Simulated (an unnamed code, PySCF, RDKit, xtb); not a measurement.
**Solving C2H5AlB+, step by step**

Task: start from the formula C2H5AlB+ (charge +1), draw up candidate structures, narrow them down in stages, and characterise the one that lies lowest at 400 K.

The funnel: GFN2-xTB relaxations, single points with a density functional, relaxations at B3LYP-D3(BJ)/def2-SVP, harmonic vibrations, and a last energy at a higher level. All values are calculated.

4 further runs of the same task are left out: 4 set aside as unsound or not needed.

### Step 1. Drawing up candidates

A program enumerates the bonding patterns with one Lewis structure each (two rings at most, one unusual centre or charged pair), with their diastereomers. O–O, O–halogen and N–halogen bonds and N–N–N chains are not drawn. That gives 72 candidates.

c001 [BH2][Al+][CH]=C; c054 B[C+]1[CH2][AlH]1; c077 [CH2+][B]1[CH2][AlH]1; c090 [CH+]=B[CH2][AlH2]; c110 [AlH2][C@@H]1B[CH+]1; c115 [BH+][AlH][CH]=C; c122 [BH2][AlH][C+]=C; c128 C=C[BH][AlH+]; c129 [BH2][AlH][CH]=[CH+]; c132 [B+]1[CH2][AlH][CH2]1; c142 B/C=[CH]\[AlH+]; c162 [CH+]=C[BH][AlH2]; c171 B[C@@H]1[CH2][Al+]1; c185 [AlH+][B]1CC1; c200 C/B=[CH]/[AlH+]; c214 C=[B][Al+][CH3]; c215 C/B=[C+]/[AlH2]; c219 [BH+][C@@H]1[CH2][AlH]1; c226 B/[C+]=[CH]\[AlH2]; c232 C[C@@H]1[BH][Al+]1; c237 C/C=[B]\[AlH+]; c254 C=[B][AlH][CH2+]; c278 [BH]1C[CH2][Al+]1; c284 C/[C+]=[B]\[AlH2]; c329 [B+]=[CH][AlH][CH3]; c347 [AlH+][C@@H]1BC1; c359 [BH]1C[CH+][AlH]1; c362 C[B]1[CH2][Al+]1; c368 [BH+][C](=C)[AlH2]; c376 C=B[CH2][AlH+]; c395 B/[C+]=[CH]/[AlH2]; c427 [CH2+][Al]1[BH][CH2]1; c431 B[C](=C)[AlH+]; c443 C[B]1[CH+][AlH]1; c466 [B+]=C[CH2][AlH2]; c473 B=[C](C)[AlH+]; c485 C/C=[B]/[AlH+]; c513 [CH2+]/B=[CH]\[AlH2]; c525 [AlH2][B]1[CH+]C1; c540 [CH3][Al]1[BH][CH+]1; and 32 more.

Candidates are built by distance geometry, with a force field where one applies, in up to four conformers (letters a to d). 2 starts with atoms placed at random are added, to find patterns that the rules miss.

### Step 2. Cheap relaxation of all starts

All 83 starts are relaxed the same way. One of them, c825a (enumerated, embedded by distance geometry and UFF), in full:

The input, start.xyz:

```xyz
9
c825a
C     -0.804738    -0.136648     0.936689
C      0.538919     0.439636     1.141096
Al    -1.343370     1.314166    -2.759490
B     -0.611801     0.775576    -1.156976
H     -1.478955     0.693652     0.802054
H     -0.809102    -0.790826     0.041607
H     -1.093038    -0.734407     1.839202
H     -0.051998     1.591843    -1.906654
H     -2.507643     0.428379    -2.094584
```

Run with:

```console
$ xtb start.xyz --gfn 2 --opt --chrg 1
```

Standard output (excerpt; [...] marks lines left out):

```text
* xtb version 6.7.1
[...]
          :  # basis functions                  27          :
[...]
          :  # electrons                        18          :
[...]
          :  Hamiltonian                  GFN2-xTB          :
[...]
          :  net charge                          1          :
          :  unpaired electrons                  0          :
[...]
   *** convergence criteria satisfied after 51 iterations ***
[...]
   *** GEOMETRY OPTIMIZATION CONVERGED AFTER 32 ITERATIONS ***
[...]
   *** convergence criteria satisfied after 3 iterations ***
[...]
         ::                     SUMMARY                     ::
         :::::::::::::::::::::::::::::::::::::::::::::::::::::
         :: total energy              -8.605129042323 Eh    ::
         :: gradient norm              0.000935918044 Eh/a0 ::
         :: HOMO-LUMO gap              2.289183875006 eV    ::
         ::.................................................::
         :: SCC energy                -8.749856854372 Eh    ::
         :: -> isotropic ES            0.126385769684 Eh    ::
         :: -> anisotropic ES         -0.012627937163 Eh    ::
         :: -> anisotropic XC         -0.012008460906 Eh    ::
         :: -> dispersion             -0.003058497926 Eh    ::
         :: repulsion energy           0.144727812049 Eh    ::
         :: add. restraining           0.000000000000 Eh    ::
         :: total charge               1.000000000000 e     ::
         :::::::::::::::::::::::::::::::::::::::::::::::::::::
[...]
         9        2.0000           -0.5769917             -15.7007 (HOMO)
        10                         -0.4928657             -13.4116 (LUMO)
[...]
          | TOTAL ENERGY               -8.605129042323 Eh   |
          | GRADIENT NORM               0.000935918044 Eh/α |
          | HOMO-LUMO GAP               2.289183875006 eV   |
           -------------------------------------------------
[...]
```

### Step 3. The minima found

75 of the 83 relaxations converged; 28 ended on a minimum already found. 47 distinct structures remain, the lowest 22 here:

| label | start | SMILES after | spin | energy (kcal/mol) | note |
| --- | --- | --- | --- | --- | --- |
| c818a | drawn | B=[CH][Al+][CH3] | singlet | 0.0 |  |
| c639a | drawn | [CH3][B][CH][AlH] ‡ | singlet | 6.7 | bonds changed |
| c054a | drawn | [CH2][C]1[BH2][AlH]1 ‡ | singlet | 9.7 | bonds changed |
| c142a | drawn | B/C=[CH]\[AlH+] | singlet | 10.1 |  |
| c994a | drawn | C[C+]1[BH][AlH]1 | singlet | 11.8 | bonds changed |
| c629a | drawn | C=[B][Al+][CH3] | singlet | 13.2 | bonds changed |
| c226a | drawn | B/[C+]=[CH]\[AlH2] | singlet | 13.3 |  |
| c851a | drawn | B/C=[CH]/[AlH+] | singlet | 14.5 |  |
| c162b | drawn | C=C[BH][AlH+] | singlet | 15.3 | bonds changed |
| c132a | drawn | [CH2]1[B]2[CH2][AlH]12 ‡ | singlet | 15.6 | bonds changed |
| c904a | drawn | [BH2][Al+][CH]=C | singlet | 16.1 | bonds changed |
| c132b | drawn | [CH2]1[B]2[CH2][AlH]12 ‡ | singlet | 16.5 | bonds changed |
| c114 | random | [BH2][Al+][CH]=C | singlet | 16.7 |  |
| c128a | drawn | C=C[BH][AlH+] | singlet | 16.8 |  |
| c162a | drawn | [AlH2][C@@H]1B[CH+]1 | singlet | 17.7 | bonds changed |
| c362a | drawn | [CH3][B][CH2][Al] ‡ | singlet | 18.0 | bonds changed |
| c359a | drawn | [AlH+][C@@H]1BC1 | singlet | 18.5 | bonds changed |
| c431a | drawn | B[C](=C)[AlH+] | singlet | 20.8 |  |
| c546a | drawn | [BH+][C](=C)[AlH2] | singlet | 21.1 | bonds changed |
| c740a | drawn | [AlH2][C]1[BH2][CH]1 ‡ | singlet | 22.5 | bonds changed |
| c171a | drawn | [BH2][CH][CH2][Al] ‡ | singlet | 23.9 | bonds changed |
| c917a | drawn | [BH]1[CH2][Al][CH2]1 ‡ | singlet | 23.9 |  |

‡ marks the bonded skeleton alone, with all bonds drawn single: no Lewis structure was assigned that passes a check against the bond lengths.

### Step 4. Screening with a density functional

A choice of the minima (the low ones first, few conformers of a pattern, up to a cap) and the lowest that fell apart get a single point at r2SCAN-D4/def2-SVP on the tight-binding geometry, and one at HF/STO-3G for comparison. The lowest singlets are also tried as triplets at the same geometry (label ending in t). Within 25 kcal/mol but not screened, among others: c359a, c431a, c546a, c740a, c171a, c917a, c663a. The first, c818a:

The input, input.yaml:

```yaml
crystal:
  periodic: [false, false, false]
  atoms:
    - {symbol: C, position_ang: [-2.570645, 0.563445, -1.037214]}
    - {symbol: C, position_ang: [1.152810, 0.595567, 0.112598]}
    - {symbol: Al, position_ang: [-0.731259, 0.550603, -0.440942]}
    - {symbol: B, position_ang: [-3.561948, -0.284435, -0.543829]}
    - {symbol: H, position_ang: [-4.352544, -0.996017, -0.116640]}
    - {symbol: H, position_ang: [-2.694345, 1.332031, -1.805549]}
    - {symbol: H, position_ang: [1.250275, 0.505145, 1.206446]}
    - {symbol: H, position_ang: [1.723478, -0.230168, -0.343377]}
    - {symbol: H, position_ang: [1.632831, 1.541093, -0.190133]}
basis:
  gaussian:
    orbitals: def2-SVP
total_charge: 1
hamiltonian:
  xc: r2scan
  dispersion: d4
scf:
  lower_state_search: "off"
```

Run with:

```console
$ dft run input.yaml --threads 2 --pin off --max-ram 4350MiB --events-out events.jsonl --progress --plain --runs-dir runs
```

Standard output (excerpt; [...] marks lines left out):

```text
Warning: RAYON_NUM_THREADS=2 ignored (pool sized by the plan → 2); use --threads N
Functional definition: r2SCAN
  name "r2SCAN"
[...]
953 factors; their error is unknown
[...]
mean field -9413.21361489 eV, -345.9292198420 hartree, gradient 2.8e-6 eV, S^2 0.000000; 0 other end points of the search recorded, 0 dependent functions left out
reference -9413.21362649 eV, -345.9292202683 hartree; 17, 17 occupied and 68, 68 virtual orbitals, 953 factors
Total energy: -9413.24603145 eV, -345.9304111284 hartree
Checks for a lower state left out: stability, starts, cluster_reference, orbital_swaps, neighbouring_geometries, increment
```

Wall time 2.3 s (2 threads of Intel Xeon at 2.50GHz (Skylake/Cascade Lake), shared host).

Relative energies in kcal/mol, each column from its lowest structure that stays in one piece:

| label | SMILES | spin | GFN2-xTB | HF/STO-3G | r2SCAN-D4/def2-SVP |
| --- | --- | --- | --- | --- | --- |
| c362a | [CH3][B][CH2][Al] ‡ | singlet | 18.0 | 0.0 | 0.0 |
| c639a | [CH3][B][CH][AlH] ‡ | singlet | 6.7 | 15.4 | 10.3 |
| c132a | [CH2]1[B]2[CH2][AlH]12 ‡ | singlet | 15.6 | 30.4 | 13.5 |
| c132b | [CH2]1[B]2[CH2][AlH]12 ‡ | singlet | 16.5 | 25.1 | 13.8 |
| c818a | B=[CH][Al+][CH3] | singlet | 0.0 | 15.3 | 17.0 |
| c142a | B/C=[CH]\[AlH+] | singlet | 10.1 | 24.3 | 28.8 |
| c629a | C=[B][Al+][CH3] | singlet | 13.2 | 30.9 | 35.2 |
| c128a | C=C[BH][AlH+] | singlet | 16.8 | 22.3 | 36.7 |
| c162b | C=C[BH][AlH+] | singlet | 15.3 | 27.4 | 39.1 |
| c994a | C[C+]1[BH][AlH]1 | singlet | 11.8 | 50.7 | 40.0 |
| c851a | B/C=[CH]/[AlH+] | singlet | 14.5 | 26.2 | 42.2 |
| c162a | [AlH2][C@@H]1B[CH+]1 | singlet | 17.7 | 53.9 | 44.3 |
| c904a | [BH2][Al+][CH]=C | singlet | 16.1 | 26.9 | 44.9 |
| c114 | [BH2][Al+][CH]=C | singlet | 16.7 | 26.9 | 45.5 |
| c054a | [CH2][C]1[BH2][AlH]1 ‡ | singlet | 9.7 | 58.0 | 50.0 |
| c362at | [CH3][B][CH2][Al] ‡ | triplet | – | – | 53.8 |
| c226a | B/[C+]=[CH]\[AlH2] | singlet | 13.3 | 50.4 | 57.1 |
| c639at | [CH3][B][CH][AlH] ‡ | triplet | – | – | 83.9 |
| c132at | [CH2]1[B]2[CH2][AlH]12 ‡ | triplet | – | – | 104.8 |
| c912a | [B+2][C][CH+][AlH2-2].[H][H] | singlet | 114.4 | 234.5 | 189.9 |

‡ marks the bonded skeleton alone, with all bonds drawn single: no Lewis structure was assigned that passes a check against the bond lengths.

Measured from c362a, GFN2-xTB misplaces c226a by 62 kcal/mol against r2SCAN-D4/def2-SVP, so minima dropped on its energies alone could hide the lowest isomer.

### Step 5. Third filter: density-functional geometries

5 candidates are relaxed at B3LYP-D3(BJ)/def2-SVP (chosen among the lowest in one piece). The first, c362a:

The input, input.yaml:

```yaml
crystal:
  periodic: [false, false, false]
  atoms:
    - {symbol: C, position_ang: [-1.624016, -0.088440, 0.977548]}
    - {symbol: C, position_ang: [-0.432846, 0.790558, -1.556921]}
    - {symbol: Al, position_ang: [1.650509, 1.294652, -1.762923]}
    - {symbol: B, position_ang: [-1.082946, 0.352572, -0.344249]}
    - {symbol: H, position_ang: [-1.968214, 0.769887, 1.562589]}
    - {symbol: H, position_ang: [-2.486560, -0.753204, 0.887408]}
    - {symbol: H, position_ang: [-0.882627, -0.599416, 1.596128]}
    - {symbol: H, position_ang: [-0.817513, 1.737094, -1.965961]}
    - {symbol: H, position_ang: [-0.444206, 0.041199, -2.364511]}
basis:
  gaussian:
    orbitals: def2-SVP
total_charge: 1
hamiltonian:
  xc: {name: B3LYP}
  dispersion: d3bj
scf:
  lower_state_search: off
relax:
  f_tol: 0.003
```

Run with:

```console
$ dft run input.yaml --threads 2 --pin off --max-ram 4350MiB --events-out events.jsonl --progress --plain --runs-dir runs
```

Standard output (excerpt; [...] marks lines left out):

```text
Warning: RAYON_NUM_THREADS=2 ignored (pool sized by the plan → 2); use --threads N
[...]
Functional definition: B3LYP
  name "B3LYP"
[...]
932 factors; integrals over basis functions are off by at most 3.1e-4 eV
[...]
mean field -9417.54914457 eV, -346.0885476188 hartree, gradient 3.5e-6 eV, S^2 0.000000; 0 other end points of the search recorded, 0 dependent functions left out
[...]
Atom 5 at    -2.393696    -0.845912     0.855720 Å, force     0.000477     0.000362     0.000019 eV/Å
Atom 6 at    -0.808823    -0.491746     1.635948 Å, force    -0.000439     0.000033    -0.000051 eV/Å
Atom 7 at    -0.838585     1.797753    -1.909535 Å, force    -0.000023    -0.000096     0.000050 eV/Å
Atom 8 at    -0.560314     0.060435    -2.404344 Å, force     0.000111     0.000218     0.000080 eV/Å
Dipole moment:     0.024151     0.008823     0.022924 e Å
Checks for a lower state left out: stability, starts, cluster_reference, orbital_swaps, neighbouring_geometries, increment
```

It took 71 s on 2 threads of Intel Xeon at 2.50GHz (Skylake/Cascade Lake), shared host.

Energy change by step (eV): 0.0000, -0.0454, -0.0575, -0.0582, -0.0581, -0.0584, -0.0584, -0.0584, -0.0584, -0.0584, -0.0585, -0.0585, -0.0585, -0.0585, -0.0585, -0.0585, -0.0585, -0.0585, -0.0585, -0.0585, -0.0585.

After the run. Bond lengths: C2–Al3 2.259 Å, C1–B4 1.499 Å, C2–B4 1.431 Å, C1–H5 1.108 Å, C1–H6 1.105 Å, C1–H7 1.104 Å, C2–H8 1.106 Å, C2–H9 1.106 Å. Some angles: Al3–C2–B4 119.0°, C1–B4–C2 176.2°, Al3–C2–H8 98.5°, Al3–C2–H9 98.3°, B4–C2–H8 114.0°, B4–C2–H9 113.9°, B4–C1–H5 108.4°, B4–C1–H6 110.9°, B4–C1–H7 112.9°, H8–C2–H9 111.4°.

### Step 6. Ranking at B3LYP-D3(BJ)/def2-SVP

| label | spin | r2SCAN-D4/def2-SVP (kcal/mol) | B3LYP-D3(BJ)/def2-SVP, relaxed (kcal/mol) | time | note |
| --- | --- | --- | --- | --- | --- |
| c362a | singlet | 0.0 | 0.0 | 71 s |  |
| c639a | singlet | 10.3 | 14.0 | 30 s |  |
| c818a | singlet | 17.0 | 19.3 | 2.6 min |  |
| c132a | singlet | 13.5 | 22.2 | 31 s |  |
| c132b | singlet | 13.8 | 22.2 | 63 s | same minimum as c132a |

c362a: Bond lengths: C2–Al3 2.259 Å, C1–B4 1.499 Å, C2–B4 1.431 Å, C1–H5 1.108 Å, C1–H6 1.105 Å, C1–H7 1.104 Å, C2–H8 1.106 Å, C2–H9 1.106 Å. Some angles: Al3–C2–B4 119.0°, C1–B4–C2 176.2°, Al3–C2–H8 98.5°, Al3–C2–H9 98.3°, B4–C2–H8 114.0°, B4–C2–H9 113.9°, B4–C1–H5 108.4°, B4–C1–H6 110.9°, B4–C1–H7 112.9°, H8–C2–H9 111.4°.

c639a: Bond lengths: C2–Al3 1.828 Å, C1–B4 1.506 Å, C2–B4 1.408 Å, C1–H5 1.103 Å, C1–H6 1.103 Å, C1–H7 1.108 Å, Al3–H8 1.555 Å, C2–H9 1.104 Å. Some angles: Al3–C2–B4 126.9°, C1–B4–C2 179.6°, C2–Al3–H8 179.6°, Al3–C2–H9 115.4°, B4–C2–H9 117.7°, B4–C1–H5 112.4°, B4–C1–H6 112.5°, B4–C1–H7 107.3°, H5–C1–H6 109.8°, H5–C1–H7 107.2°.

c818a: Bond lengths: C1–Al3 1.849 Å, C2–Al3 1.916 Å, C1–B4 1.392 Å, B4–H5 1.184 Å, C1–H6 1.103 Å, C2–H7 1.103 Å, C2–H8 1.103 Å, C2–H9 1.103 Å. Some angles: C1–Al3–C2 179.8°, Al3–C1–B4 123.8°, Al3–C1–H6 116.0°, B4–C1–H6 120.2°, Al3–C2–H7 110.0°, Al3–C2–H8 110.4°, Al3–C2–H9 110.3°, C1–B4–H5 177.0°, H7–C2–H8 108.7°, H7–C2–H9 108.5°.

c132a: Bond lengths: C1–Al3 2.084 Å, C2–Al3 2.084 Å, C1–B4 1.464 Å, C2–B4 1.464 Å, Al3–B4 2.148 Å, C1–H5 1.112 Å, C1–H6 1.098 Å, Al3–H7 1.553 Å, C2–H8 1.098 Å, C2–H9 1.112 Å. Some angles: C1–Al3–C2 80.9°, C1–Al3–B4 40.4°, C2–Al3–B4 40.4°, Al3–C1–B4 72.1°, Al3–C2–B4 72.1°, C1–B4–C2 134.8°, C1–B4–Al3 67.4°, C2–B4–Al3 67.4°, C1–Al3–H7 139.6°, C2–Al3–H7 139.6°.

### Step 7. Vibrations and thermal terms

The lowest few in one piece go on as finalists (c132a drops out). Harmonic vibrations at B3LYP-D3(BJ)/def2-SVP test each finalist and give the zero-point energy and the thermal terms. The first, c362a:

The input, input.yaml:

```yaml
crystal:
  periodic: [false, false, false]
  atoms:
    - symbol: C
      position_ang: [-1.597790, -0.089051, 0.977459]
    - symbol: C
      position_ang: [-0.492250, 0.799184, -1.584058]
    - symbol: Al
      position_ang: [1.733193, 1.174783, -1.668998]
    - symbol: B
      position_ang: [-1.074127, 0.354678, -0.355099]
    - symbol: H
      position_ang: [-2.056026, 0.784778, 1.482015]
    - symbol: H
      position_ang: [-2.393696, -0.845912, 0.855720]
    - symbol: H
      position_ang: [-0.808823, -0.491746, 1.635948]
    - symbol: H
      position_ang: [-0.838585, 1.797753, -1.909535]
    - symbol: H
      position_ang: [-0.560314, 0.060435, -2.404344]
basis:
  gaussian:
    orbitals: def2-SVP
total_charge: 1
hamiltonian:
  xc: {name: B3LYP}
  dispersion: d3bj
scf:
  lower_state_search: "off"
phonons: {}
```

Run with:

```console
$ dft run input.yaml --threads 2 --pin off --max-ram 4350MiB --events-out events.jsonl --progress --plain --runs-dir runs
```

Standard output (excerpt; [...] marks lines left out):

```text
Warning: RAYON_NUM_THREADS=2 ignored (pool sized by the plan → 2); use --threads N
[... 2 set-up lines as earlier in the session ...]
[...]
932 factors; integrals over basis functions are off by at most 3.6e-4 eV
[...]
mean field -9417.60564096 eV, -346.0906238229 hartree, gradient 1.3e-6 eV, S^2 0.000000; 0 other end points of the search recorded, 0 dependent functions left out
[...]
Atom 7 at    -0.838585     1.797753    -1.909535 Å, force    -0.000024    -0.000111     0.000048 eV/Å
Atom 8 at    -0.560314     0.060435    -2.404344 Å, force     0.000109     0.000210     0.000076 eV/Å
Dipole moment:     0.024151     0.008823     0.022924 e Å
Vibrations: 26.59 99.32 263.20 297.18 392.30 474.46 655.56 725.72 830.70 861.94 913.34 1261.46 1310.70 1369.00 1381.50 1588.02 3007.63 3036.10 3085.89 3109.23 3112.49 cm⁻¹, zero-point energy 1.723526 eV
Checks for a lower state left out: stability, starts, cluster_reference, orbital_swaps, neighbouring_geometries, increment
```

It took 2.3 min on 2 threads of Intel Xeon at 2.50GHz (Skylake/Cascade Lake), shared host.

### Step 8. Zero-point energy and free-energy terms

At 400 K and 1 atm, ideal gas, rigid rotor and harmonic oscillator:

| label | SMILES | spin | point group | lowest mode (cm⁻¹) | zero-point (kcal/mol) | G − E (kcal/mol) |
| --- | --- | --- | --- | --- | --- | --- |
| c362a | [CH3][B][CH2][Al] ‡ | singlet | C1 | 27 | 39.7 | 11.5 |
| c639a | [CH3][B][CH][AlH] ‡ | singlet | Cs | 41 | 37.6 | 10.4 |
| c818a | B=[CH][Al+][CH3] | singlet | C1 | 26 | 38.2 | 9.8 |

Chiral structures get −RT ln 2 for their mirror image.

‡ marks the bonded skeleton alone, with all bonds drawn single: no Lewis structure was assigned that passes a check against the bond lengths.

### Step 9. The final energy

Each finalist gets a single point at CCSD(T)/def2-TZVP.

c362a, CCSD(T)/def2-TZVP:

The input, input.yaml:

```yaml
crystal:
  periodic: [false, false, false]
  atoms:
    - {symbol: C, position_ang: [-1.597790, -0.089051, 0.977459]}
    - {symbol: C, position_ang: [-0.492250, 0.799184, -1.584058]}
    - {symbol: Al, position_ang: [1.733193, 1.174783, -1.668998]}
    - {symbol: B, position_ang: [-1.074127, 0.354678, -0.355099]}
    - {symbol: H, position_ang: [-2.056026, 0.784778, 1.482015]}
    - {symbol: H, position_ang: [-2.393696, -0.845912, 0.855720]}
    - {symbol: H, position_ang: [-0.808823, -0.491746, 1.635948]}
    - {symbol: H, position_ang: [-0.838585, 1.797753, -1.909535]}
    - {symbol: H, position_ang: [-0.560314, 0.060435, -2.404344]}
basis:
  gaussian: {orbitals: def2-TZVP}
total_charge: 1
correlation: {method: ccsd_t, frozen_orbitals: {B: 1, C: 1, Al: 5, H: 0}}
```

Run with:

```console
$ dft run input.yaml --threads 2 --pin off --max-ram 4350MiB --events-out events.jsonl --progress --plain --runs-dir runs
```

Standard output (excerpt; [...] marks lines left out):

```text
Warning: RAYON_NUM_THREADS=2 ignored (pool sized by the plan → 2); use --threads N
Functional definition: HF
  name "HF"
[...]
1059 factors; integrals over basis functions are off by at most 1.2e-3 eV
[...]
mean field -9388.89420155 eV, -345.0354978859 hartree, gradient 1.7e-6 eV, S^2 0.000000; 0 other end points of the search recorded, 0 dependent functions left out
8 core orbitals not correlated: weight in the atoms' cores, before any rotation towards them, 1.000 or more for the frozen orbitals, at most 0.000 for the correlated occupied ones
reference -9388.89420155 eV, -345.0354978859 hartree; 9, 9 occupied and 143, 143 virtual orbitals, 1059 factors
second order -12.41678277 eV of doubles, -0.00000000 eV of singles
cycle   1  -13.16017210 eV  change   -7.4e-1 eV  update   9.5e-2
[...]
cycle  10  -13.63595993 eV  change    1.5e-5 eV  update   1.6e-5
perturbative correction -0.56622971 eV, -0.0208085581 hartree
Total energy: -9403.09639119 eV, -345.5574187286 hartree
```

Wall time 23 s (2 threads of Intel Xeon at 2.50GHz (Skylake/Cascade Lake), shared host); peak memory 1.2 GiB.

### Step 10. c639a at CCSD(T)/def2-TZVP

The input, input.yaml:

```yaml
crystal:
  periodic: [false, false, false]
  atoms:
    - symbol: C
      position_ang: [-0.503366, -1.039321, 0.450724]
    - symbol: C
      position_ang: [1.890207, -2.313633, -0.617833]
    - symbol: Al
      position_ang: [3.603502, -2.130988, -0.006041]
    - symbol: B
      position_ang: [0.736126, -1.695968, -0.097959]
    - symbol: H
      position_ang: [-0.457923, 0.061073, 0.392288]
    - symbol: H
      position_ang: [-0.722596, -1.349623, 1.486021]
    - symbol: H
      position_ang: [-1.354953, -1.366445, -0.178553]
    - symbol: H
      position_ang: [5.063961, -1.982051, 0.506321]
    - symbol: H
      position_ang: [1.766444, -2.982030, -1.487146]
basis:
  gaussian:
    orbitals: def2-TZVP
total_charge: 1
correlation:
  method: ccsd_t
  frozen_orbitals: {B: 1, C: 1, Al: 5, H: 0}
```

Run with:

```console
$ dft run input.yaml --threads 2 --pin off --max-ram 4350MiB --events-out events.jsonl --progress --plain --runs-dir runs
```

Standard output (excerpt; [...] marks lines left out):

```text
Warning: RAYON_NUM_THREADS=2 ignored (pool sized by the plan → 2); use --threads N
[... 2 set-up lines as earlier in the session ...]
[...]
1061 factors; integrals over basis functions are off by at most 1.3e-3 eV
[...]
mean field -9388.39776588 eV, -345.0172542115 hartree, gradient 6.0e-6 eV, S^2 0.000000; 0 other end points of the search recorded, 0 dependent functions left out
8 core orbitals not correlated: weight in the atoms' cores, before any rotation towards them, 1.000 or more for the frozen orbitals, at most 0.000 for the correlated occupied ones
reference -9388.39776588 eV, -345.0172542115 hartree; 9, 9 occupied and 143, 143 virtual orbitals, 1061 factors
second order -12.51528402 eV of doubles, -0.00000000 eV of singles
cycle   1  -13.13563951 eV  change   -6.2e-1 eV  update   8.5e-2
[...]
cycle   9  -13.56600639 eV  change   -5.4e-6 eV  update   1.5e-5
perturbative correction -0.59381305 eV, -0.0218222273 hartree
Total energy: -9402.55758532 eV, -345.5376179783 hartree
```

Wall time 24 s (2 threads of Intel Xeon at 2.50GHz (Skylake/Cascade Lake), shared host); peak memory 1.2 GiB.

(Continued in part 2 of 2.)
